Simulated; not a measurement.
# NiF2 (partly substituted structure): how the settings move a single-point run, part 3 of 4

Aim: see which settings change the result for NiF2 (partly substituted structure), by how much, and at what cost.

Reference level DFT PBE+U, plane waves, PAW, scalar-relativistic, collinear spin.

### 5 Changed: dr2_threshold 1.0e-08, ecutwfc 51.4 Ry

input.yaml

```yaml
crystal:
  lattice:
    - [4.41913, -0.039201, 0.007464]
    - [-0.038774, 4.4733, -0.007406]
    - [-0.365902, -0.002086, 3.340104]
  atoms:
    - { symbol: Ni, position: [0.998353, 0.007731, 0.009285], spin: 1.7 }
    - { symbol: Ni, position: [0.493171, 0.50373, 0.515837], spin: -1.7 }
    - { symbol: F, position: [0.291569, 0.302339, 0.035797] }
    - { symbol: F, position: [0.201848, 0.797897, 0.449317] }
    - { symbol: F, position: [0.695217, 0.700283, 0.954653] }
    - { symbol: F, position: [0.804315, 0.200955, 0.546081] }
kpoints:
  mp_grid: { grid: [4, 4, 5], shift: [0.5, 0.5, 0.0] }
magnetization:
  spin_polarized: true
scf:
  occupations: { method: fermi_dirac }
  convergence: { dr2_threshold: 1.0e-08 }
hamiltonian:
  pseudopotentials: { kind: paw }
  xc: pbe
  hubbard: { projectors: atomic, sites: [{ species: Ni, l: d, u_eff: 5.91 }] }
basis:
  ecutwfc: "51.4 Ry"
output:
  forces: true
  stress: true
  eigenvalues: true
```

Run with:

```bash
$ dft run input.yaml --threads 1 --pin off --max-ram 2560MiB --backend cpu --events-out ev --progress --plain --runs-dir out
```

Standard output:

```text
Warning: output.stress: scf.convergence.dr2_threshold = 1e-8 eV is looser than the 6e-10 eV advised for a printed stress (1e-10 eV for each atom of the cell: 6). What an SCF threshold leaves in a stress goes as its square root, and in the free energy as the threshold itself, and one threshold admits the most on a small cell: of the crystals measured, under no hybrid functional and no lock of the moments, on runs that ended without the residual-converged pass, on stresses that held no estimate of that error, the worst erred by over 100 MPa in a component at 1e-7 eV an atom and by under 5 at 1e-10. Set scf.convergence.dr2_threshold to 6e-10 eV or tighter. The threshold is an SCF's pass mark: one that does not reach it within its budget of iterations ends unconverged, or closes short of it on a stop that the run arms, and scf.convergence.dr2_threshold's page says what that costs each kind of run
Warning: RAYON_NUM_THREADS=1 ignored (pool sized by the plan → 1); use --threads N
Engine: dft, x86_64-unknown-linux-gnu
Pseudopotentials: kind: paw
Pseudopotential: Ni, paw, valence charge 18, recommended cutoff 420 eV (normal), Ni.paw
Pseudopotential: F, paw, valence charge 7, recommended cutoff 420 eV (normal), F.paw
Functional definition: PBE
  parameter kappa = 0.804
  parameter beta = 0.06672455060314922
  exchange = pbe_x(kappa = kappa, mu = beta*pi^2/3)
  correlation = pbe_c(beta = beta)
Crystal: 6 atoms, lattice volume = 66.034 Å³
Basis set: ecut = 699.3326265218916 eV, 2791 PW (Γ), exchange–correlation on 80×80×60 points (8 copies of the dense FFT grid, shifted against one another)
Bands: 41, of which v1, the nominal top of the filled ones, is band 32 counted from 1 (31 counted from 0)
Symmetry: 1 space group operations
Space group: P1 (ITA 1), of the structure as read, at distance tolerance 4.0e-5 Å
Magnetic group: BNS 1.1 (UNI 1), of the structure as read, at distance tolerance 4.0e-5 Å
k-points: 40 of 80 (time reversal used)
Non-local potential: Ni, projectors of the file, l = 0: 3, l = 1: 2, l = 2: 3, l = 3: 1
Non-local potential: F, projectors of the file, l = 0: 2, l = 1: 2, l = 2: 1
PAW form: soft (Blöchl's): semilocal exchange-correlation on the pseudo side does not see the compensation charge
PAW one-centre angular grid: Ni, 590 points (default); XC on 64 Gauss nodes
PAW one-centre angular grid: F, 110 points (default); XC on 64 Gauss nodes
Initial density: superposition of atomic densities (chi_scale 0.1, normalization cell, long waves kept (reshape's long-wave potential 0.01 eV rms))
Starting moments: Σ|m| = 3.4 μB on 2 of 6 sites
Starting magnetic order: compensated ferrimagnet; no operation exchanges its spin sublattices
Initial wavefunctions: pseudopotential atomic-orbital guess
Functional: x = pbe(κ = 0.804, μ = 0.2195149727645171), c = pbe(β = 0.06672455060314922)
SCF iter   1: F=—  HF=-14937.978159 eV  |F-HF|=—  |Δ(HF+E_count)|=         —  Δρ=3.25e-1 (↑3.25e-1 ↓3.25e-1)  dr2=1.80e2  dr2_m=1.07e1  M=0.036 μB ∫|m|=0.309 μB  β_m=0.30  ethr=3.10e-3  ⟨swp⟩=5.5  Hψ=13608  notcnv=0  defer=144
preconditioner: auto → Kerker (q_TF=auto, 2.714 Å⁻¹)  [metal: Δε(μ)=0.007 eV  Ē_g=17.320 eV  σ=0.100 eV  W_gap=0.02  n_scr=22 (ndim 8)  ℏωp=31.7 eV  f_vac=0.052  D(μ)=10.74/eV (n_scr^D=174)]
spin=Collinear: Kerker preconditioning applied to the charge; magnetization (m = ρ↑ − ρ↓) channel mixes plain (no charge-response kernel on spin).
SCF iter   2: F=—  HF=-14907.106640 eV  |F-HF|=—  |Δ(HF+E_count)|=    3.09e1  Δρ=7.20e-2 (↑7.20e-2 ↓7.12e-2)  dr2=8.40e0  dr2_m=6.79e-1  M=-0.048 μB ∫|m|=1.665 μB  β_m=0.30  ethr=3.10e-3  ⟨swp⟩=5.0  Hψ=11195  notcnv=0  defer=211
SCF iter   3: F=—  HF=-14905.464933 eV  |F-HF|=—  |Δ(HF+E_count)|=    1.64e0  Δρ=4.42e-2 (↑4.36e-2 ↓4.42e-2)  dr2=2.84e0  dr2_m=1.78e-1  M=-0.093 μB ∫|m|=2.120 μB  β_m=0.30  ethr=3.10e-3  ⟨swp⟩=2.6  Hψ=6008  notcnv=0  defer=211
SCF iter   4: F=—  HF=-14905.334990 eV  |F-HF|=—  |Δ(HF+E_count)|=   1.30e-1  Δρ=5.22e-2 (↑5.22e-2 ↓4.96e-2)  dr2=6.27e-1  dr2_m=1.21e0  M=-0.051 μB ∫|m|=3.055 μB  β_m=1.00  ethr=3.10e-3  ⟨swp⟩=3.0  Hψ=6850  notcnv=0  defer=212
SCF iter   5: F=—  HF=-14906.527447 eV  |F-HF|=—  |Δ(HF+E_count)|=    1.19e0  Δρ=3.67e-2 (↑3.31e-2 ↓3.67e-2)  dr2=7.28e-1  dr2_m=3.41e-1  M=-0.001 μB ∫|m|=3.568 μB  β_m=1.00  ethr=9.80e-4  ⟨swp⟩=3.0  Hψ=6913  notcnv=0  defer=212
SCF iter   6: F=—  HF=-14907.348449 eV  |F-HF|=—  |Δ(HF+E_count)|=   8.21e-1  Δρ=1.01e-2 (↑1.01e-2 ↓9.46e-3)  dr2=6.84e-2  dr2_m=9.07e-3  M=-0.000 μB ∫|m|=3.634 μB  β_m=1.00  ethr=9.80e-4  ⟨swp⟩=3.4  Hψ=6024  notcnv=0  defer=211
SCF iter   7: F=—  HF=-14908.133246 eV  |F-HF|=—  |Δ(HF+E_count)|=   7.85e-1  Δρ=7.07e-3 (↑7.07e-3 ↓6.77e-3)  dr2=2.93e-2  dr2_m=9.90e-3  M=-0.000 μB ∫|m|=3.691 μB  β_m=1.00  ethr=1.07e-4  ⟨swp⟩=2.5  Hψ=6641  notcnv=0  defer=211
SCF iter   8: F=—  HF=-14908.593438 eV  |F-HF|=—  |Δ(HF+E_count)|=   4.60e-1  Δρ=4.91e-3 (↑4.86e-3 ↓4.91e-3)  dr2=1.91e-2  dr2_m=9.60e-3  M=-0.000 μB ∫|m|=3.746 μB  β_m=1.00  ethr=4.57e-5  ⟨swp⟩=2.0  Hψ=6290  notcnv=0  defer=211
SCF iter   9: F=—  HF=-14908.864497 eV  |F-HF|=—  |Δ(HF+E_count)|=   2.71e-1  Δρ=2.50e-3 (↑2.50e-3 ↓2.45e-3)  dr2=4.52e-3  dr2_m=1.04e-3  M=-0.000 μB ∫|m|=3.758 μB  β_m=0.30  ethr=2.99e-5  ⟨swp⟩=2.0  Hψ=6101  notcnv=0  defer=211
Mixer restart at iter 9: flushing history
spin-set hold released at iteration 9 (site moments contracting): the magnetisation degrees of freedom join the quasi-Newton model from the next iteration; the mixer history was flushed
SCF iter  10: F=—  HF=-14909.033665 eV  |F-HF|=—  |Δ(HF+E_count)|=   1.69e-1  Δρ=2.71e-3 (↑2.71e-3 ↓2.70e-3)  dr2=1.51e-3  dr2_m=3.45e-3  M=-0.000 μB ∫|m|=3.779 μB  β_m=0.65  ethr=7.07e-6  ⟨swp⟩=2.0  Hψ=5997  notcnv=0  defer=211
SCF iter  11: F=—  HF=-14909.245766 eV  |F-HF|=—  |Δ(HF+E_count)|=   2.12e-1  Δρ=2.16e-3 (↑2.16e-3 ↓2.13e-3)  dr2=2.91e-3  dr2_m=1.28e-3  M=-0.000 μB ∫|m|=3.822 μB  β_m=0.70  ethr=2.36e-6  ⟨swp⟩=3.0  Hψ=8660  notcnv=0  defer=211
SCF iter  12: F=—  HF=-14909.245467 eV  |F-HF|=—  |Δ(HF+E_count)|=   3.00e-4  Δρ=1.18e-3 (↑1.16e-3 ↓1.18e-3)  dr2=2.37e-3  dr2_m=2.71e-4  M=-0.000 μB ∫|m|=3.824 μB  β_m=0.74  ethr=2.36e-6  ⟨swp⟩=2.0  Hψ=6153  notcnv=0  defer=211
SCF iter  13: F=—  HF=-14909.245095 eV  |F-HF|=—  |Δ(HF+E_count)|=   3.72e-4  Δρ=5.79e-4 (↑5.79e-4 ↓5.64e-4)  dr2=2.91e-4  dr2_m=3.08e-5  M=-0.000 μB ∫|m|=3.822 μB  β_m=0.76  ethr=2.36e-6  ⟨swp⟩=2.0  Hψ=5589  notcnv=0  defer=211
SCF iter  14: F=—  HF=-14909.245132 eV  |F-HF|=—  |Δ(HF+E_count)|=   3.75e-5  Δρ=2.75e-4 (↑2.75e-4 ↓2.68e-4)  dr2=6.82e-5  dr2_m=1.70e-5  M=-0.000 μB ∫|m|=3.822 μB  β_m=0.88  ethr=4.54e-7  ⟨swp⟩=2.0  Hψ=5652  notcnv=0  defer=211
SCF iter  15: F=—  HF=-14909.245261 eV  |F-HF|=—  |Δ(HF+E_count)|=   1.29e-4  Δρ=1.61e-4 (↑1.61e-4 ↓1.61e-4)  dr2=1.30e-5  dr2_m=7.87e-6  M=-0.000 μB ∫|m|=3.821 μB  β_m=0.94  ethr=1.07e-7  ⟨swp⟩=2.0  Hψ=5625  notcnv=0  defer=211
SCF iter  16: F=—  HF=-14909.245322 eV  |F-HF|=—  |Δ(HF+E_count)|=   6.06e-5  Δρ=1.03e-4 (↑1.03e-4 ↓9.32e-5)  dr2=3.37e-6  dr2_m=2.40e-6  M=-0.000 μB ∫|m|=3.822 μB  β_m=0.97  ethr=2.02e-8  ⟨swp⟩=2.0  Hψ=5625  notcnv=0  defer=211
SCF iter  17: F=—  HF=-14909.245394 eV  |F-HF|=—  |Δ(HF+E_count)|=   7.25e-5  Δρ=9.08e-5 (↑9.08e-5 ↓7.60e-5)  dr2=5.39e-6  dr2_m=1.04e-6  M=-0.000 μB ∫|m|=3.822 μB  β_m=0.98  ethr=5.27e-9  ⟨swp⟩=2.3  Hψ=5661  notcnv=0  defer=211
SCF iter  18: F=—  HF=-14909.245422 eV  |F-HF|=—  |Δ(HF+E_count)|=   2.73e-5  Δρ=7.56e-5 (↑7.56e-5 ↓5.76e-5)  dr2=3.23e-6  dr2_m=7.54e-7  M=-0.000 μB ∫|m|=3.822 μB  β_m=0.99  ethr=5.27e-9  ⟨swp⟩=2.0  Hψ=5636  notcnv=0  defer=211
SCF iter  19: F=—  HF=-14909.245462 eV  |F-HF|=—  |Δ(HF+E_count)|=   4.05e-5  Δρ=5.89e-5 (↑5.20e-5 ↓5.89e-5)  dr2=2.35e-6  dr2_m=4.29e-7  M=-0.000 μB ∫|m|=3.822 μB  β_m=1.00  ethr=5.05e-9  ⟨swp⟩=2.1  Hψ=5642  notcnv=0  defer=211
SCF iter  20: F=—  HF=-14909.245476 eV  |F-HF|=—  |Δ(HF+E_count)|=   1.40e-5  Δρ=5.47e-5 (↑5.18e-5 ↓5.47e-5)  dr2=2.50e-6  dr2_m=3.14e-7  M=-0.000 μB ∫|m|=3.822 μB  β_m=1.00  ethr=3.68e-9  ⟨swp⟩=2.0  Hψ=5668  notcnv=0  defer=211
SCF iter  21: F=—  HF=-14909.245482 eV  |F-HF|=—  |Δ(HF+E_count)|=   6.16e-6  Δρ=3.36e-5 (↑2.09e-5 ↓3.36e-5)  dr2=3.72e-7  dr2_m=1.82e-7  M=-0.000 μB ∫|m|=3.822 μB  β_m=1.00  ethr=3.68e-9  ⟨swp⟩=2.0  Hψ=5636  notcnv=0  defer=211
SCF iter  22: F=—  HF=-14909.245486 eV  |F-HF|=—  |Δ(HF+E_count)|=   3.42e-6  Δρ=2.86e-5 (↑2.31e-5 ↓2.86e-5)  dr2=6.03e-7  dr2_m=7.66e-8  M=-0.000 μB ∫|m|=3.822 μB  β_m=0.98  ethr=5.81e-10  ⟨swp⟩=2.0  Hψ=5637  notcnv=0  defer=211
SCF iter  23: F=—  HF=-14909.245487 eV  |F-HF|=—  |Δ(HF+E_count)|=   1.29e-6  Δρ=1.88e-5 (↑1.80e-5 ↓1.88e-5)  dr2=3.37e-7  dr2_m=2.29e-8  M=-0.000 μB ∫|m|=3.822 μB  β_m=0.93  ethr=5.81e-10  ⟨swp⟩=2.0  Hψ=5713  notcnv=0  defer=211
SCF iter  24: F=—  HF=-14909.245487 eV  |F-HF|=—  |Δ(HF+E_count)|=   2.11e-7  Δρ=1.50e-5 (↑1.48e-5 ↓1.50e-5)  dr2=2.47e-7  dr2_m=8.87e-9  M=-0.000 μB ∫|m|=3.822 μB  β_m=0.77  ethr=5.26e-10  ⟨swp⟩=2.0  Hψ=5636  notcnv=0  defer=211
SCF iter  25: F=—  HF=-14909.245487 eV  |F-HF|=—  |Δ(HF+E_count)|=   1.72e-8  Δρ=4.06e-6 (↑4.05e-6 ↓4.06e-6)  dr2=9.48e-9  dr2_m=3.09e-9  M=-0.000 μB ∫|m|=3.822 μB  β_m=0.88  ethr=1.56e-11  ⟨swp⟩=10.8  Hψ=19855  notcnv=0
iter 26 met the thresholds in force, and the SCF goes on: an eigenvalue changes by 0.34 meV, over its tolerance of 0.16 meV (output.eigenvalues, Limitations)
SCF iter  26: F=-14909.245487 eV  HF=-14909.245487 eV  |F-HF|=3.33e-9  |Δ(HF+E_count)|=   4.26e-8  Δρ=2.79e-6 (↑2.49e-6 ↓2.79e-6)  dr2=4.91e-9  dr2_m=1.25e-9  M=-0.000 μB ∫|m|=3.822 μB  β_m=0.94  ethr=1.48e-11  ⟨swp⟩=4.8  Hψ=11382  notcnv=0
SCF iter  27: F=-14909.245487 eV  HF=-14909.245487 eV  |F-HF|=2.19e-9  |Δ(HF+E_count)|=   2.50e-8  Δρ=1.83e-6 (↑1.83e-6 ↓1.76e-6)  dr2=2.08e-9  dr2_m=5.45e-10  M=-0.000 μB ∫|m|=3.822 μB  ethr=7.68e-12  ⟨swp⟩=3.0  Hψ=14333  notcnv=0
SCF 1 converged in 27 iterations: F = -14909.245487 eV  dr2 = 2.08e-9
Initial density: read from a saved state, or passed on in memory by an earlier SCF of this step, an earlier step, the calling program or the single point that the run made first
Starting moments: Σ|m| = 3.4 μB on 2 of 6 sites; this step starts from the density that it was given
Initial wavefunctions: those read from a saved state, or passed on in memory by an earlier step or the calling program
iter 1 solved again at ethr=3.25e-12 eV; its pass at ethr=1.56e-6 eV (dr2=2.08e-9 eV) is discarded
SCF iter   1: F=—  HF=-14909.245487 eV  |F-HF|=—  |Δ(HF+E_count)|=         —  Δρ=1.83e-6 (↑1.83e-6 ↓1.76e-6)  dr2=2.08e-9  dr2_m=5.45e-10  M=-0.000 μB ∫|m|=3.822 μB  ethr=3.25e-12  ⟨swp⟩=1.0  Hψ=14223  notcnv=0
preconditioner: auto → Resta (q_TF=auto, 2.714 Å⁻¹)  ε∞=4.6  [insulator: Δε(μ)=4.037 eV  Ē_g=16.646 eV  σ=0.100 eV  W_gap=1.00  n_scr=22 (ndim 8)  ℏωp=31.7 eV  f_vac=0.148  D(μ)=0.00/eV (n_scr^D=0)  ε∞_Penn≈4.6]
spin=Collinear: Resta preconditioning applied to the charge; magnetization (m = ρ↑ − ρ↓) channel mixes plain (no charge-response kernel on spin).
SCF iter   2: F=—  HF=-14909.245487 eV  |F-HF|=—  |Δ(HF+E_count)|=   2.22e-7  Δρ=5.90e-5 (↑5.55e-5 ↓5.90e-5)  dr2=4.83e-6  dr2_m=2.56e-7  M=-0.000 μB ∫|m|=3.822 μB  ethr=1.56e-6  ⟨swp⟩=1.0  Hψ=9952  notcnv=0
SCF iter   3: F=—  HF=-14909.245487 eV  |F-HF|=—  |Δ(HF+E_count)|=   1.70e-7  Δρ=1.15e-5 (↑1.15e-5 ↓9.72e-6)  dr2=1.55e-7  dr2_m=3.12e-9  M=-0.000 μB ∫|m|=3.822 μB  ethr=1.02e-8  ⟨swp⟩=2.0  Hψ=9395  notcnv=0
SCF iter   4: F=-14909.245487 eV  HF=-14909.245487 eV  |F-HF|=2.36e-10  |Δ(HF+E_count)|=   2.81e-8  Δρ=1.06e-6 (↑6.22e-7 ↓1.06e-6)  dr2=5.83e-10  dr2_m=1.29e-10  M=-0.000 μB ∫|m|=3.822 μB  ethr=1.56e-11  ⟨swp⟩=2.4  Hψ=9360  notcnv=0
an SCF along what the orbitals of the run's state read of its open shells (or to have them read: on a GPU, or by another smearing), with the run's symmetry operations kept, reached no lower state that the run goes on to. This is no proof of a minimum
iter 1 solved again at ethr=3.25e-12 eV; its pass at ethr=1.56e-6 eV (dr2=2.08e-9 eV) is discarded
SCF iter   1: F=—  HF=-14909.245487 eV  |F-HF|=—  |Δ(HF+E_count)|=         —  Δρ=1.83e-6 (↑1.83e-6 ↓1.76e-6)  dr2=2.08e-9  dr2_m=5.45e-10  M=-0.000 μB ∫|m|=3.822 μB  ethr=3.25e-12  ⟨swp⟩=1.0  Hψ=14223  notcnv=0
spin=Collinear: Resta preconditioning applied to the charge; magnetization (m = ρ↑ − ρ↓) channel mixes plain (no charge-response kernel on spin).
SCF iter   2: F=—  HF=-14908.256914 eV  |F-HF|=—  |Δ(HF+E_count)|=   9.89e-1  Δρ=2.05e-2 (↑1.96e-2 ↓2.05e-2)  dr2=5.51e-1  dr2_m=4.09e-2  M=-0.000 μB ∫|m|=1.841 μB  ethr=1.56e-6  ⟨swp⟩=2.0  Hψ=19874  notcnv=0
SCF iter   3: F=—  HF=-14908.159930 eV  |F-HF|=—  |Δ(HF+E_count)|=   9.70e-2  Δρ=3.39e-3 (↑3.19e-3 ↓3.39e-3)  dr2=1.75e-2  dr2_m=9.99e-4  M=0.000 μB ∫|m|=1.827 μB  ethr=4.34e-6  ⟨swp⟩=2.0  Hψ=13449  notcnv=0
an SCF towards the filling of the open d shells in which the orbitals that avoid the neighbouring atoms hold both spins ahead of the others, with the run's symmetry operations kept, reached no lower state that the run goes on to. This is no proof of a minimum
SCF converged after 27 iterations
an eigenvalue changed by more than its tolerance at an iteration that met the thresholds in force, so the SCF went on 1 time: the last check found none over its tolerance
Magnetization: -0.0000 μB (32.0000 up, 32.0000 down)
Absolute magnetization: 3.8238 μB (∫|ρ↑−ρ↓|, with the PAW one-centre terms)
Spin contamination: 1.9777 ħ² per cell (⟨S²⟩ above its minimum at these occupations)
Per-site moments (μB) at R_I (Å): [(1.6691433450003876, 0.7537597142947945), (-1.6810313242981274, 0.7640913618552718), (-0.011708903314425138, 0.7537597142947945), (0.011762911568791055, 0.7648186243767409), (-0.019227608489443774, 0.7640913618552718), (0.021631090441218713, 0.7878943886328337)]
Free energy (F): -14909.245487 eV
Harris-Foulkes:  -14909.245487 eV  (|F-HF|=2.19e-9)
Internal energy: -14909.245487 eV  (E = F + TS)
E sigma→0 (E₀):  -14909.245487 eV
Fermi energy:    7.908169 eV
--- Per-component energies (eV) ---
  E_band       = -1086.645336
  E_kinetic    = 1374.677681
  E_local      = -11223.125944  (includes V_loc(G=0)·N_el)
  E_nonlocal   = 1583.828198
  E_hartree    = 4581.648875
  E_xc         = -481.668783
  E_vxc        = -618.230315  (∫ρ·V_xc dr)
  E_hubbard    = 1.625354  (on-site DFT+U / exact-exchange correction)
  E_vhub       = -45.794049  (the Hubbard potential's part of the band-sum identity)
  E_paw        = -4067.842121  (= ΣΔE_a)
  E_vpaw       = -1321.297277  (= ΣTr[D̂ρ^β])
  E_aug_tail   = 0.000853  (compensation charges beyond the density's cutoff)
  E_ewald      = -6678.389601
  E_smearing   = -0.000000  (= −TS)
  E_closure    = 0.000000  (closes the sum)
  Σ components = -14909.245487   (vs F -14909.245487, Δ=0.00e0)
--- Forces (eV/Å), atoms counted from 1 ---
  atom   1  Ni    -0.70187413    -0.68417166    -0.08167650
  atom   2  Ni     0.24189647    -1.13044260    -0.81781149
  atom   3  F      1.25499500     1.05673915    -0.47838632
  atom   4  F     -0.69409239     0.62766487     0.97787760
  atom   5  F     -0.03792498     0.08063986     1.50435724
  atom   6  F     -0.06300294     0.04957116    -1.10435834
  max |Σ_I F_I| component: 2.97e-6 eV/Å
--- Stress (GPa, compression-positive) ---
       18.484448       2.586589      10.443180
        2.586622      20.546891       0.202292
       10.443012       0.202429      10.224725
  P = ⅓ Tr σ = 16.4187 GPa (164.187 kbar)
--- Band table (eV; the first three rows and the last of 80) ---
  k-point 0 ↑: bands = ["-97.3204", "-95.1198", "-57.9088", "-57.6071", "-57.5725", "-55.7051", "-55.4820", "-55.4542", "-16.3900", "-15.6689", "-15.5807", "-15.4554", "-0.8790", "-0.6210", "-0.1499", "0.1979", "1.1858", "1.4992", "1.8839", "2.3356", "2.6317", "2.7383", "2.9626", "3.2147", "3.7157", "3.8098", "4.1344", "4.2544", "4.5091", "4.9250", "5.1241", "5.8589", "10.0303", "10.6520", "11.3361", "15.6816", "15.7966", "17.3986", "20.3899", "20.9234", "21.4589"]
  k-point 1 ↑: bands = ["-97.3203", "-95.1197", "-57.9097", "-57.6071", "-57.5725", "-55.7059", "-55.4824", "-55.4542", "-16.2632", "-15.6866", "-15.5887", "-15.5027", "-0.6999", "-0.4817", "0.1259", "0.5015", "1.0383", "1.3716", "1.7704", "2.0321", "2.2482", "2.4007", "2.7070", "3.4280", "3.5297", "3.9395", "4.1501", "4.3096", "4.5007", "4.8060", "5.0927", "5.6683", "10.0428", "10.4502", "12.3162", "16.2915", "16.4748", "17.3495", "20.3456", "20.8154", "21.1129"]
  k-point 2 ↑: bands = ["-97.3203", "-95.1197", "-57.9110", "-57.6071", "-57.5724", "-55.7070", "-55.4829", "-55.4542", "-16.0332", "-15.7540", "-15.6251", "-15.5315", "-0.7149", "0.0365", "0.4106", "0.8135", "1.0417", "1.4303", "1.5792", "1.6455", "1.9393", "2.0337", "2.3645", "3.2351", "3.3798", "3.7793", "3.8993", "4.3621", "4.4990", "4.7858", "5.1231", "5.5009", "10.0303", "10.3983", "14.2839", "16.0791", "17.4369", "18.1101", "19.8275", "20.2130", "20.9813"]
  k-point 39 ↓: bands = ["-97.4024", "-95.0421", "-57.9857", "-57.6760", "-57.6674", "-55.6410", "-55.4019", "-55.3739", "-16.1725", "-15.7502", "-15.6231", "-15.4848", "-0.6910", "-0.1926", "0.0446", "0.4077", "0.8490", "1.2721", "1.4571", "2.1362", "2.3030", "2.6267", "2.8512", "3.3588", "3.5113", "3.7828", "4.1569", "4.3096", "4.4549", "4.5879", "5.0801", "5.7370", "10.1242", "10.7810", "13.0072", "15.3899", "17.0338", "17.6584", "19.7974", "20.6257", "21.0271"]
Occupation matrices written to <dir>
```

It took 4.4 min on 1 thread of Intel Xeon Platinum 8488C (Sapphire Rapids), shared host; peak memory 1.5 GiB.

Changing the convergence setting and cutoff moves the energy by -2.2 meV/atom. More plane waves (699.333 against 420 eV) lower the energy, so the reference carries about that much basis error. Cost: 27 SCF cycles against 26, 4.4 min against 2.2 min.

(Continued in part 4 of 4.)
